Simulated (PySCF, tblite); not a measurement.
# C5H9PS: deprotonation

Aim: compute the deprotonation of C5H9PS (`C=CP(C)(=S)C=C`).

Programs: tblite 0.8.0 and PySCF 2.14.0, with routines of our own; each step states its level. All values are computed. Atoms count from 0.

## 1. The starting structure

16 atoms, charge 0, multiplicity 1; geometry from: start built from the parent or by distance geometry.

## 2. Relaxing the molecule with GFN2-xTB

Job settings and geometry (Å):

```
{"job": {"kind": "relax", "xc": "GFN2-xTB", "basis": "xTB"}, "charge": 0, "multiplicity": 1}
C      2.530700    -0.054500     0.118400
C      1.225300    -0.410200     0.269200
P     -0.114600     0.284800    -0.574400
C     -0.365100     1.844100     0.337700
S     -0.015000     0.593600    -2.492000
C     -1.468900    -0.693400     0.053900
C     -1.784300    -1.902100    -0.411000
H      2.802900     0.737600    -0.578900
H      3.323400    -0.534900     0.678400
H      1.022000    -1.215400     1.010400
H     -1.299100     2.317300     0.048400
H      0.459200     2.510800     0.171100
H     -0.422300     1.636900     1.450800
H     -2.042600    -0.284300     0.866900
H     -2.622000    -2.448800     0.023500
H     -1.244900    -2.363400    -1.200100
```

On the command line:

```
$ OMP_NUM_THREADS=1 python redox_run.py task.json out
```

One launch serves the whole session: the jobs run in the order shown.

Log:

```text
step      E/eV     max force
  0    -571.34668    4.244
  1    -571.53867    2.184
  2    -571.57785    0.752
  3    -571.58902    0.205
  4    -571.59471    0.190
  5    -571.60124    0.267
  6    -571.60630    0.220
  7    -571.61121    0.166
  8    -571.61548    0.158
  9    -571.61891    0.171
 10    -571.62125    0.141
 11    -571.62322    0.127
 12    -571.62568    0.129
 13    -571.62912    0.181
 14    -571.63267    0.160
 15    -571.63584    0.137
 16    -571.63856    0.127
 17    -571.64096    0.115
 18    -571.64293    0.130
 19    -571.64451    0.105
 20    -571.64572    0.096
 21    -571.64683    0.105
 22    -571.64803    0.108
 23    -571.64911    0.101
 24    -571.64978    0.053
 25    -571.65010    0.038
 26    -571.65028    0.036
 27    -571.65045    0.039
 28    -571.65058    0.027
 29    -571.65067    0.023
 30    -571.65075    0.026
 31    -571.65090    0.042
 32    -571.65116    0.063
 33    -571.65155    0.068
 34    -571.65194    0.047
 35    -571.65221    0.035
 36    -571.65242    0.036
 37    -571.65268    0.052
 38    -571.65305    0.057
 39    -571.65349    0.060
 40    -571.65392    0.059
 41    -571.65439    0.056
 42    -571.65512    0.075
 43    -571.65640    0.118
 44    -571.65830    0.148
 45    -571.66059    0.165
 46    -571.66281    0.194
 47    -571.66325    0.245
 48    -571.66700    0.135
 49    -571.66983    0.193
 50    -571.67446    0.209
 51    -571.67840    0.180
 52    -571.68318    0.186
 53    -571.67610    0.608
 54    -571.68853    0.123
 55    -571.69117    0.094
 56    -571.69263    0.449
 57    -571.69841    0.102
 58    -571.70011    0.105
 59    -571.70257    0.237
 60    -571.70497    0.121
 61    -571.70783    0.111
 62    -571.71148    0.124
 63    -571.71376    0.150
 64    -571.71551    0.106
 65    -571.71850    0.113
 66    -571.72030    0.190
 67    -571.72232    0.212
 68    -571.72512    0.160
 69    -571.72837    0.176
 70    -571.73190    0.186
 71    -571.73523    0.164
 72    -571.73885    0.294
 73    -571.74194    0.193
 74    -571.74498    0.100
 75    -571.74655    0.136
 76    -571.74741    0.111
 77    -571.74844    0.101
 78    -571.74946    0.088
 79    -571.74999    0.059
 80    -571.75057    0.058
 81    -571.75109    0.045
 82    -571.75145    0.046
 83    -571.75166    0.036
 84    -571.75182    0.035
 85    -571.75195    0.035
 86    -571.75209    0.035
 87    -571.75225    0.040
 88    -571.75241    0.029
 89    -571.75255    0.030
 90    -571.75269    0.027
 91    -571.75285    0.033
 92    -571.75306    0.041
 93    -571.75326    0.029
 94    -571.75339    0.027
 95    -571.75347    0.026
 96    -571.75355    0.023
 97    -571.75365    0.027
 98    -571.75375    0.038
 99    -571.75384    0.036
100    -571.75389    0.022
101    -571.75394    0.016
102    -571.75400    0.015
103    -571.75406    0.026
104    -571.75411    0.024
105    -571.75414    0.014
106    -571.75417    0.012
107    -571.75419    0.010
108    -571.75422    0.015
109    -571.75425    0.020
110    -571.75429    0.019
111    -571.75433    0.013
112    -571.75435    0.011
113    -571.75437    0.011
114    -571.75439    0.010
115    -571.75441    0.010
```

Step by step: (not every step is listed)

| step | energy from step 0 (eV) | largest force (eV/Å) |
| --- | --- | --- |
| 0 | 0.0000 | 4.2435 |
| 1 | -0.1920 | 2.1838 |
| 2 | -0.2312 | 0.7520 |
| 3 | -0.2423 | 0.2050 |
| 4 | -0.2480 | 0.1899 |
| 5 | -0.2546 | 0.2675 |
| 6 | -0.2596 | 0.2203 |
| 7 | -0.2645 | 0.1656 |
| 8 | -0.2688 | 0.1579 |
| 18 | -0.2962 | 0.1300 |
| 28 | -0.3039 | 0.0273 |
| 38 | -0.3064 | 0.0570 |
| 48 | -0.3203 | 0.1348 |
| 58 | -0.3534 | 0.1052 |
| 68 | -0.3784 | 0.1604 |
| 78 | -0.4028 | 0.0879 |
| 88 | -0.4057 | 0.0288 |
| 98 | -0.4071 | 0.0384 |
| 108 | -0.4075 | 0.0146 |
| 110 | -0.4076 | 0.0190 |
| 111 | -0.4076 | 0.0131 |
| 112 | -0.4077 | 0.0107 |
| 113 | -0.4077 | 0.0112 |
| 114 | -0.4077 | 0.0098 |
| 115 | -0.4077 | 0.0098 |

Distances of close pairs at the start and the end, largest changes first:

| bond | before (Å) | after (Å) | change (Å) |
| --- | --- | --- | --- |
| C1–P2 | 1.729 | 1.822 | +0.093 |
| C3–H12 | 1.134 | 1.088 | -0.046 |
| C0–C1 | 1.361 | 1.321 | -0.040 |
| P2–C5 | 1.785 | 1.822 | +0.038 |
| C1–H9 | 1.113 | 1.082 | -0.031 |
| C6–H15 | 1.061 | 1.081 | +0.019 |
| P2–C3 | 1.824 | 1.842 | +0.018 |
| C3–H11 | 1.073 | 1.090 | +0.016 |

The final coordinates are the input of the step that follows.

## 3. Vibrational analysis with GFN2-xTB

Job settings and geometry (Å):

```
{"job": {"kind": "ir", "xc": "GFN2-xTB", "basis": "xTB"}, "charge": 0, "multiplicity": 1}
C      2.576158    -0.384142     0.015762
C      1.426004    -0.115614     0.607669
P     -0.038280     0.318247    -0.386754
C     -0.609289     1.888876     0.388402
S      0.233349     0.394548    -2.301037
C     -1.268796    -0.893742     0.194775
C     -1.876732    -1.689909    -0.666487
H      2.653021    -0.335185    -1.061064
H      3.466743    -0.652176     0.561091
H      1.294037    -0.152853     1.681433
H     -1.530990     2.194830    -0.106001
H      0.152028     2.649656     0.218208
H     -0.782418     1.766382     1.455653
H     -1.452545    -0.928866     1.261021
H     -2.604037    -2.427951    -0.369262
H     -1.653450    -1.614212    -1.720990
```

Log:

```text
mode    cm-1     km/mol
  1      58.4      0.39
  2      88.6      0.13
  3     148.0      3.80
  4     148.6      2.50
  5     154.0      2.24
  6     199.7      0.20
  7     218.0      2.21
  8     219.9      4.43
  9     370.0      4.79
 10     378.5      2.10
 11     499.7      8.13
 12     573.6     15.69
 13     584.3      5.41
 14     688.9     22.60
 15     729.7     62.26
 16     773.3     50.22
 17     847.1     78.59
 18     859.1    140.00
 19     902.3      9.94
 20     904.5      9.34
 21     960.6      0.74
 22     986.1     39.99
 23    1003.6     11.45
 24    1007.5     36.03
 25    1211.9      4.73
 26    1220.0     16.60
 27    1301.8      5.72
 28    1373.4     16.68
 29    1376.4      7.74
 30    1415.1      3.08
 31    1429.5      2.46
 32    1655.7      1.21
 33    1662.5      3.16
 34    2994.5      0.46
 35    2998.8      5.55
 36    3006.4      9.17
 37    3028.3      0.47
 38    3032.5     47.03
 39    3067.5      3.35
 40    3068.9      3.22
 41    3107.0     31.54
 42    3108.7     27.69
ZPE 319.182  H(298)-E 347.839  G(298)-E 228.264 kJ/mol  S 401.06 J/(mol K)
```

The strongest bands and the atoms that carry them (share of the mass-weighted mode):

| cm⁻¹ | km/mol | atoms |
| --- | --- | --- |
| 730 | 62.3 | P2 35 %, C3 24 %, H12 16 % |
| 773 | 50.2 | P2 35 %, C3 18 %, S4 16 %, H10 11 % |
| 847 | 78.6 | H11 33 %, H10 29 %, C3 17 % |
| 859 | 140.0 | H12 27 %, P2 24 %, C3 11 % |
| 986 | 40.0 | H9 15 %, H13 15 %, H8 10 %, H14 10 % |
| 1008 | 36.0 | H7 28 %, H15 25 %, H9 20 %, H13 18 % |
| 3032 | 47.0 | H9 52 %, H13 38 % |
| 3107 | 31.5 | H8 73 %, H7 15 % |

## 4. Single point (C5H9PS): PBE0-D3(BJ)/ma-def2-SVP

Geometry: GFN2-xTB.

The job, as its differences from that of step 3:

```diff
@@ -1,2 +1,2 @@
-{"job": {"kind": "ir", "xc": "GFN2-xTB", "basis": "xTB"}, "charge": 0, "multiplicity": 1}
+{"job": {"kind": "sp", "xc": "PBE0", "basis": "ma-def2-SVP", "d3": "d3bj", "grid": 2}, "charge": 0, "multiplicity": 1}
 C      2.576158    -0.384142     0.015762
```

Log:

```text
coarse grid: 14264 points
cycle   1  E = -934.4509535700  dE =  8.043e-01  |g| = 4.555e-01  |ddm| = 5.906e+00
cycle   2  E = -934.4198735540  dE =  3.108e-02  |g| = 5.633e-01  |ddm| = 2.528e+00
cycle   3  E = -934.5068111580  dE = -8.694e-02  |g| = 1.543e-01  |ddm| = 1.794e+00
cycle   4  E = -934.5135365391  dE = -6.725e-03  |g| = 2.877e-02  |ddm| = 2.883e-01
cycle   5  E = -934.5136965974  dE = -1.601e-04  |g| = 1.460e-02  |ddm| = 5.950e-02
cycle   6  E = -934.5137570427  dE = -6.045e-05  |g| = 9.223e-04  |ddm| = 3.711e-02
cycle   7  E = -934.5137572421  dE = -1.995e-07  |g| = 5.222e-04  |ddm| = 3.824e-03
final grid: 128064 points
cycle   8  E = -934.6164476011  dE = -2.511e-05  |g| = 8.864e-03  |ddm| = 8.600e-02
cycle   9  E = -934.6164382471  dE =  9.354e-06  |g| = 1.040e-02  |ddm| = 3.537e-02
cycle  10  E = -934.6164689777  dE = -3.073e-05  |g| = 1.616e-03  |ddm| = 2.420e-02
cycle  11  E = -934.6164697522  dE = -7.745e-07  |g| = 2.057e-04  |ddm| = 3.435e-03
cycle  12  E = -934.6164697614  dE = -9.195e-09  |g| = 9.923e-05  |ddm| = 6.495e-04
converged SCF energy = -934.6164697614
```

Wall time 28 s (1 thread of Intel Xeon at 2.50GHz, shared host); peak memory 0.64 GiB.

## 5. Optimising the geometry with GFN2-xTB

This step treats C5H8PS−, `C=CP(=C)([S-])C=C`.

Job settings and geometry (Å):

```
{"job": {"kind": "relax", "xc": "GFN2-xTB", "basis": "xTB"}, "charge": -1, "multiplicity": 1}
C      2.592400    -0.390300     0.010500
C      1.415300    -0.107000     0.584700
P     -0.020800     0.310600    -0.383600
C     -0.611800     1.903500     0.367800
S      0.230100     0.390700    -2.289700
C     -1.279800    -0.895500     0.186000
C     -1.876300    -1.684100    -0.677500
H      2.664500    -0.326200    -1.056000
H      3.475800    -0.659000     0.559900
H      1.284700    -0.155500     1.686700
H      0.145100     2.645700     0.211300
H     -0.790900     1.759700     1.455500
H     -1.463700    -0.926500     1.277600
H     -2.596600    -2.429900    -0.378100
H     -1.660900    -1.597300    -1.720500
```

Log:

```text
step      E/eV     max force
  0    -562.31510    3.993
  1    -562.57738    1.788
  2    -562.64648    1.191
  3    -562.68266    0.767
  4    -562.71453    0.341
  5    -562.72455    0.264
  6    -562.73374    0.238
  7    -562.73865    0.237
  8    -562.74642    0.288
  9    -562.75488    0.307
 10    -562.76223    0.201
 11    -562.76625    0.131
 12    -562.76905    0.146
 13    -562.77250    0.182
 14    -562.77531    0.126
 15    -562.77687    0.100
 16    -562.77802    0.101
 17    -562.77948    0.134
 18    -562.78149    0.169
 19    -562.78367    0.151
 20    -562.78543    0.088
 21    -562.78697    0.101
 22    -562.78884    0.112
 23    -562.79111    0.116
 24    -562.79310    0.106
 25    -562.79442    0.087
 26    -562.79538    0.072
 27    -562.79635    0.072
 28    -562.79724    0.062
 29    -562.79770    0.044
 30    -562.79789    0.037
 31    -562.79803    0.038
 32    -562.79823    0.047
 33    -562.79845    0.039
 34    -562.79860    0.031
 35    -562.79870    0.026
 36    -562.79880    0.027
 37    -562.79895    0.037
 38    -562.79910    0.033
 39    -562.79922    0.026
 40    -562.79933    0.030
 41    -562.79949    0.037
 42    -562.79976    0.054
 43    -562.80012    0.055
 44    -562.80048    0.057
 45    -562.80078    0.057
 46    -562.80107    0.042
 47    -562.80140    0.048
 48    -562.80168    0.034
 49    -562.80186    0.037
 50    -562.80201    0.039
 51    -562.80224    0.043
 52    -562.80259    0.059
 53    -562.80302    0.064
 54    -562.80333    0.038
 55    -562.80348    0.039
 56    -562.80358    0.032
 57    -562.80370    0.026
 58    -562.80388    0.034
 59    -562.80403    0.029
 60    -562.80412    0.024
 61    -562.80417    0.018
 62    -562.80421    0.019
 63    -562.80427    0.020
 64    -562.80434    0.020
 65    -562.80442    0.021
 66    -562.80447    0.018
 67    -562.80451    0.016
 68    -562.80454    0.015
 69    -562.80459    0.016
 70    -562.80464    0.018
 71    -562.80469    0.016
 72    -562.80473    0.017
 73    -562.80477    0.017
 74    -562.80481    0.014
 75    -562.80484    0.011
 76    -562.80486    0.010
```

Relaxation path: (not every step is listed)

| step | energy from step 0 (eV) | largest force (eV/Å) |
| --- | --- | --- |
| 0 | 0.0000 | 3.9933 |
| 1 | -0.2623 | 1.7885 |
| 2 | -0.3314 | 1.1910 |
| 3 | -0.3676 | 0.7669 |
| 4 | -0.3994 | 0.3411 |
| 5 | -0.4094 | 0.2642 |
| 6 | -0.4186 | 0.2384 |
| 7 | -0.4235 | 0.2366 |
| 8 | -0.4313 | 0.2881 |
| 14 | -0.4602 | 0.1260 |
| 20 | -0.4703 | 0.0881 |
| 26 | -0.4803 | 0.0722 |
| 32 | -0.4831 | 0.0470 |
| 38 | -0.4840 | 0.0334 |
| 44 | -0.4854 | 0.0571 |
| 50 | -0.4869 | 0.0393 |
| 56 | -0.4885 | 0.0324 |
| 62 | -0.4891 | 0.0186 |
| 68 | -0.4894 | 0.0150 |
| 71 | -0.4896 | 0.0157 |
| 72 | -0.4896 | 0.0173 |
| 73 | -0.4897 | 0.0175 |
| 74 | -0.4897 | 0.0143 |
| 75 | -0.4897 | 0.0110 |
| 76 | -0.4898 | 0.0095 |

Close pairs (by a distance rule), those that changed most:

| bond | before (Å) | after (Å) | change (Å) |
| --- | --- | --- | --- |
| P2–C3 | 1.858 | 1.726 | -0.131 |
| C1–P2 | 1.782 | 1.849 | +0.067 |
| P2–S4 | 1.924 | 1.955 | +0.031 |
| C5–H12 | 1.107 | 1.086 | -0.022 |
| C3–H10 | 1.072 | 1.093 | +0.022 |
| C1–H9 | 1.111 | 1.089 | -0.021 |
| C3–H11 | 1.112 | 1.095 | -0.017 |
| C0–C1 | 1.340 | 1.326 | -0.014 |

The end geometry stands in the next job.

## 6. Harmonic vibrations with GFN2-xTB

Job settings and geometry (Å):

```
{"job": {"kind": "ir", "xc": "GFN2-xTB", "basis": "xTB"}, "charge": -1, "multiplicity": 1}
C      2.648121    -0.318779     0.029445
C      1.418125    -0.388375     0.520169
P     -0.039313     0.387688    -0.311673
C     -0.640933     1.870070     0.336859
S      0.227951     0.359019    -2.247879
C     -1.288073    -0.835998     0.231052
C     -1.878504    -1.659711    -0.615042
H      2.802912    -0.002863    -0.990813
H      3.527077    -0.603397     0.593771
H      1.247599    -0.687573     1.553652
H     -0.008859     2.697518     0.004181
H     -0.699918     1.838946     1.429754
H     -1.565999    -0.805010     1.280218
H     -2.651289    -2.359919    -0.323214
H     -1.591930    -1.652576    -1.655884
```

Log:

```text
mode    cm-1     km/mol
  1     -13.3      0.36
  2      77.7      0.74
  3     140.7      1.87
  4     150.9      1.21
  5     186.1      1.51
  6     201.2     14.33
  7     245.1      1.60
  8     304.9     16.52
  9     359.1      9.29
 10     368.3     12.61
 11     491.1     27.23
 12     546.6     11.61
 13     593.5     30.72
 14     649.3     44.71
 15     706.1    103.15
 16     732.0     61.06
 17     848.4      8.76
 18     881.2     12.11
 19     900.2     47.78
 20     928.5     82.76
 21     960.4      4.29
 22     983.0     33.61
 23     997.3     29.37
 24    1006.2     10.71
 25    1229.3      8.55
 26    1237.9     23.02
 27    1386.9      1.81
 28    1391.5      5.89
 29    1407.8     19.61
 30    1625.5     34.24
 31    1667.5      2.54
 32    2877.2    175.51
 33    2913.1    122.82
 34    2945.6     85.13
 35    2986.6     82.43
 36    3021.5    178.41
 37    3025.4    117.58
 38    3081.9     25.28
 39    3086.3     39.99
ZPE 282.049  H(298)-E 310.623  G(298)-E 190.464 kJ/mol  S 403.01 J/(mol K)
```

Which atoms move in the most intense modes:

| cm⁻¹ | km/mol | atoms |
| --- | --- | --- |
| 706 | 103.2 | H10 27 %, C3 27 %, H11 16 %, P2 15 % |
| 928 | 82.8 | C3 40 %, P2 33 %, H10 11 % |
| 2877 | 175.5 | H11 92 % |
| 2913 | 122.8 | H10 91 % |
| 2946 | 85.1 | H9 90 % |
| 2987 | 82.4 | H12 88 % |
| 3022 | 178.4 | H8 82 % |
| 3025 | 117.6 | H13 78 % |

## 7. Single point (C5H8PS−, C=CP(=C)([S-])C=C): PBE0-D3(BJ)/ma-def2-SVP

Geometry: GFN2-xTB.

The job, as its differences from that of step 6:

```diff
@@ -1,2 +1,2 @@
-{"job": {"kind": "ir", "xc": "GFN2-xTB", "basis": "xTB"}, "charge": -1, "multiplicity": 1}
+{"job": {"kind": "sp", "xc": "PBE0", "basis": "ma-def2-SVP", "d3": "d3bj", "grid": 2}, "charge": -1, "multiplicity": 1}
 C      2.648121    -0.318779     0.029445
```

Log:

```text
coarse grid: 13640 points
cycle   1  E = -933.7821903033  dE =  8.326e-01  |g| = 6.013e-01  |ddm| = 5.808e+00
cycle   2  E = -933.6909807185  dE =  9.121e-02  |g| = 7.993e-01  |ddm| = 9.259e+00
cycle   3  E = -933.8904606160  dE = -1.995e-01  |g| = 1.917e-01  |ddm| = 6.964e+00
cycle   4  E = -933.9019342348  dE = -1.147e-02  |g| = 2.326e-02  |ddm| = 6.441e-01
cycle   5  E = -933.9020656651  dE = -1.314e-04  |g| = 1.093e-02  |ddm| = 1.630e-01
cycle   6  E = -933.9020971187  dE = -3.145e-05  |g| = 4.531e-03  |ddm| = 5.126e-02
cycle   7  E = -933.9021026252  dE = -5.506e-06  |g| = 1.257e-03  |ddm| = 1.339e-02
final grid: 122688 points
cycle   8  E = -934.0048221950  dE = -2.447e-05  |g| = 7.866e-03  |ddm| = 1.057e-01
cycle   9  E = -934.0048088463  dE =  1.335e-05  |g| = 1.030e-02  |ddm| = 4.455e-02
cycle  10  E = -934.0048386492  dE = -2.980e-05  |g| = 2.088e-03  |ddm| = 3.089e-02
cycle  11  E = -934.0048399119  dE = -1.263e-06  |g| = 1.660e-04  |ddm| = 4.101e-03
cycle  12  E = -934.0048399176  dE = -5.717e-09  |g| = 1.042e-04  |ddm| = 1.489e-03
cycle  13  E = -934.0048399206  dE = -3.007e-09  |g| = 2.902e-05  |ddm| = 4.313e-04
converged SCF energy = -934.0048399206
```

Wall time 22 s (1 thread of Intel Xeon at 2.50GHz, shared host); peak memory 0.62 GiB.

## 8. Single point (C₅H₉PS): PBE0-D3(BJ)/ma-def2-SVP in N,N-dimethylformamide

Geometry: GFN2-xTB.

Job settings and geometry (Å):

```
{"job": {"kind": "sp", "xc": "PBE0", "basis": "ma-def2-SVP", "d3": "d3bj", "grid": 2, "solvent": "N,N-dimethylformamide"}, "charge": 0, "multiplicity": 1}
C      2.576158    -0.384142     0.015762
C      1.426004    -0.115614     0.607669
P     -0.038280     0.318247    -0.386754
C     -0.609289     1.888876     0.388402
S      0.233349     0.394548    -2.301037
C     -1.268796    -0.893742     0.194775
C     -1.876732    -1.689909    -0.666487
H      2.653021    -0.335185    -1.061064
H      3.466743    -0.652176     0.561091
H      1.294037    -0.152853     1.681433
H     -1.530990     2.194830    -0.106001
H      0.152028     2.649656     0.218208
H     -0.782418     1.766382     1.455653
H     -1.452545    -0.928866     1.261021
H     -2.604037    -2.427951    -0.369262
H     -1.653450    -1.614212    -1.720990
```

Log:

```text
final grid: 128064 points
cycle   1  E = -934.6289606397  dE = -2.143e-03  |g| = 4.485e-02  |ddm| = 9.993e-01
cycle   2  E = -934.6283821732  dE =  5.785e-04  |g| = 6.484e-02  |ddm| = 2.616e-01
cycle   3  E = -934.6296142766  dE = -1.232e-03  |g| = 8.861e-03  |ddm| = 1.184e-01
cycle   4  E = -934.6296346387  dE = -2.036e-05  |g| = 2.507e-03  |ddm| = 2.054e-02
cycle   5  E = -934.6296364295  dE = -1.791e-06  |g| = 7.131e-04  |ddm| = 7.589e-03
cycle   6  E = -934.6296365807  dE = -1.512e-07  |g| = 2.081e-04  |ddm| = 3.303e-03
cycle   7  E = -934.6296365941  dE = -1.340e-08  |g| = 2.517e-05  |ddm| = 7.069e-04
cycle   8  E = -934.6296365943  dE = -1.933e-10  |g| = 1.160e-05  |ddm| = 8.209e-05
converged SCF energy = -934.6296365943
```

Wall time 22 s (1 thread of Intel Xeon at 2.50GHz, shared host); peak memory 0.78 GiB.

## 9. Single point (C5H8PS−, C=CP(=C)([S-])C=C): PBE0-D3(BJ)/ma-def2-SVP in N,N-dimethylformamide

Geometry: GFN2-xTB.

Job settings and geometry (Å):

```
{"job": {"kind": "sp", "xc": "PBE0", "basis": "ma-def2-SVP", "d3": "d3bj", "grid": 2, "solvent": "N,N-dimethylformamide"}, "charge": -1, "multiplicity": 1}
C      2.648121    -0.318779     0.029445
C      1.418125    -0.388375     0.520169
P     -0.039313     0.387688    -0.311673
C     -0.640933     1.870070     0.336859
S      0.227951     0.359019    -2.247879
C     -1.288073    -0.835998     0.231052
C     -1.878504    -1.659711    -0.615042
H      2.802912    -0.002863    -0.990813
H      3.527077    -0.603397     0.593771
H      1.247599    -0.687573     1.553652
H     -0.008859     2.697518     0.004181
H     -0.699918     1.838946     1.429754
H     -1.565999    -0.805010     1.280218
H     -2.651289    -2.359919    -0.323214
H     -1.591930    -1.652576    -1.655884
```

Log:

```text
final grid: 122688 points
cycle   1  E = -934.0955958117  dE = -5.183e-03  |g| = 5.727e-02  |ddm| = 2.909e+00
cycle   2  E = -934.0951760542  dE =  4.198e-04  |g| = 7.216e-02  |ddm| = 3.716e-01
cycle   3  E = -934.0967127859  dE = -1.537e-03  |g| = 1.175e-02  |ddm| = 1.241e-01
cycle   4  E = -934.0967523532  dE = -3.957e-05  |g| = 3.002e-03  |ddm| = 3.346e-02
cycle   5  E = -934.0967556906  dE = -3.337e-06  |g| = 1.594e-03  |ddm| = 1.727e-02
cycle   6  E = -934.0967564348  dE = -7.442e-07  |g| = 6.259e-04  |ddm| = 6.798e-03
cycle   7  E = -934.0967565684  dE = -1.335e-07  |g| = 8.965e-05  |ddm| = 2.304e-03
cycle   8  E = -934.0967565718  dE = -3.381e-09  |g| = 4.874e-05  |ddm| = 5.941e-04
converged SCF energy = -934.0967565718
```

Wall time 22 s (1 thread of Intel Xeon at 2.50GHz, shared host); peak memory 0.75 GiB.

[end of part 1 of 4]
